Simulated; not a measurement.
# CH3BClFO (SMILES OC(F)BCl): CCSD(T)/def2-SVP

What is the vertical ionisation energy of CH3BClFO at CCSD(T)/def2-SVP? 

The results are computed with an electronic-structure code.

136 further runs of the same task are left out: 136 set aside as unsound or not needed.

## (1) Starting point

CH3BClFO has 8 atoms, charge 0, and is taken as a singlet. As SMILES, `OC(F)BCl`. Geometry: relaxed at PBE0-D4/def2-TZVP. This is one conformer, not always the lowest.

Bond lengths: O1–C2 1.377 Å, C2–F3 1.399 Å, C2–B4 1.589 Å, B4–Cl5 1.732 Å, O1–H6 0.962 Å, C2–H7 1.097 Å, B4–H8 1.189 Å. Angles: O1–C2–F3 110.4°, O1–C2–B4 107.3°, F3–C2–B4 107.0°, C2–B4–Cl5 119.9°, O1–C2–H7 112.0°, F3–C2–H7 105.2°, B4–C2–H7 114.8°, C2–O1–H6 109.9°, C2–B4–H8 120.8°, Cl5–B4–H8 119.3°.

## (2) A single-point energy at CCSD(T)/def2-SVP

Contents of run.yaml:

```yaml
crystal:
  periodic: [false, false, false]
  atoms:
    - symbol: O
      position_ang: [-0.045500, 0.346900, 1.395700]
    - symbol: C
      position_ang: [0.458900, 0.058800, 0.147300]
    - symbol: F
      position_ang: [1.315100, -1.045400, 0.209200]
    - symbol: B
      position_ang: [-0.767200, -0.356700, -0.774700]
    - symbol: Cl
      position_ang: [-1.105700, 0.541100, -2.217200]
    - symbol: H
      position_ang: [0.620500, 0.802400, 1.920200]
    - symbol: H
      position_ang: [1.073200, 0.877500, -0.246600]
    - symbol: H
      position_ang: [-1.457200, -1.281600, -0.489900]
basis:
  gaussian:
    orbitals: def2-SVP
correlation:
  method: ccsd_t
  frozen_orbitals: {B: 1, C: 1, Cl: 5, F: 1, H: 0, O: 1}
accuracy: high
scf:
  omitted_lower_state_checks: [cluster_reference, increment]
```

Launch:

```
dft run run.yaml --threads 1 --pin off --max-ram 3480MiB --events-out events.jsonl --progress --plain --runs-dir runs
```

Standard output (excerpt; [...] marks lines left out):

```text
Warning: RAYON_NUM_THREADS=1 ignored (pool sized by the plan → 1); use --threads N
Functional definition: HF
  name "HF"
[...]
2019 factors; integrals over basis functions are off by at most 3.7e-9 eV
[...]
mean field -18987.91172791 eV, -697.7928855317 hartree, gradient 1.6e-8 eV, S^2 0.000000; 0 other end points of the search recorded, 0 dependent functions left out
9 core orbitals not correlated: weight in the atoms' cores, before any rotation towards them, 1.000 or more for the frozen orbitals, at most 0.000 for the correlated occupied ones
reference -18987.91172791 eV, -697.7928855317 hartree; 15, 15 occupied and 65, 65 virtual orbitals, 2019 factors
second order -19.46206525 eV of doubles, -0.00000000 eV of singles
cycle   1  -19.98385645 eV  change   -5.2e-1 eV  update   9.6e-2
[...]
cycle  22  -20.52985305 eV  change  -3.1e-10 eV  update   2.3e-9
perturbative correction -0.47658557 eV, -0.0175141968 hartree
Total energy: -19008.91816653 eV, -698.5648579124 hartree
Checks for a lower state left out: cluster_reference, increment
```

Run time: 27 s. Hardware: 1 thread of Arm Neoverse V2, shared host; peak memory 0.55 GiB.

## (3) The doublet cation, same level

Contents of input.yaml:

```yaml
crystal:
  periodic: [false, false, false]
  atoms:
    - symbol: O
      position_ang: [-0.045500, 0.346900, 1.395700]
    - symbol: C
      position_ang: [0.458900, 0.058800, 0.147300]
    - symbol: F
      position_ang: [1.315100, -1.045400, 0.209200]
    - symbol: B
      position_ang: [-0.767200, -0.356700, -0.774700]
    - symbol: Cl
      position_ang: [-1.105700, 0.541100, -2.217200]
    - symbol: H
      position_ang: [0.620500, 0.802400, 1.920200]
    - symbol: H
      position_ang: [1.073200, 0.877500, -0.246600]
    - symbol: H
      position_ang: [-1.457200, -1.281600, -0.489900]
basis:
  gaussian:
    orbitals: def2-SVP
total_charge: 1
magnetization:
  spin_polarized: true
  initial_magnetization: 1
correlation:
  method: ccsd_t
  frozen_orbitals: {B: 1, C: 1, Cl: 5, F: 1, H: 0, O: 1}
accuracy: high
scf:
  omitted_lower_state_checks: [cluster_reference, increment]
```

Launch:

```
dft run input.yaml --threads 1 --pin off --max-ram 3480MiB --events-out events.jsonl --progress --plain --runs-dir runs
```

Standard output:

```text
Warning: RAYON_NUM_THREADS=1 ignored (pool sized by the plan → 1); use --threads N
[... 14 lines left out ...]
9 core orbitals not correlated: weight in the atoms' cores, before any rotation towards them, 1.000 or more for the frozen orbitals, at most 0.000 for the correlated occupied ones
[... 45 lines left out ...]
Total energy: -18997.85098276 eV, -698.1581464104 hartree
Checks for a lower state left out: cluster_reference, increment
```

Wall time 2.4 min (1 thread of Arm Neoverse V2, shared host); peak memory 1.1 GiB.

## (4) Results

Level: CCSD(T)/def2-SVP, 9 core orbitals frozen.

| quantity | value |
| --- | --- |
| singlet CH3BClFO: total energy | -698.56486 Eh |
| singlet CH3BClFO: correlation energy (9 core orbitals frozen) | -772.0 mEh |
| singlet CH3BClFO: (T) correction | -17.51 mEh |
| singlet CH3BClFO: T1 diagnostic | 0.013 |
| doublet cation: total energy | -698.15815 Eh |
| doublet cation: correlation energy (9 core orbitals frozen) | -770.4 mEh |
| doublet cation: (T) correction | -21.37 mEh |
| doublet cation: ⟨S²⟩ of the reference determinant | 0.763 |
| doublet cation: T1 diagnostic | 0.057 |
| vertical ionisation energy (to the doublet cation) | 11.067 eV |

In words: Removing an electron at fixed nuclei costs 11.07 eV (1068 kJ/mol). The triples (singlet CH3BClFO) make up 2.3 % of the correlation energy. The T1 diagnostic (doublet cation) of 0.057 is above the customary mark for such species, so a single reference may not serve. The triples (doublet cation) make up 2.8 % of the correlation energy.
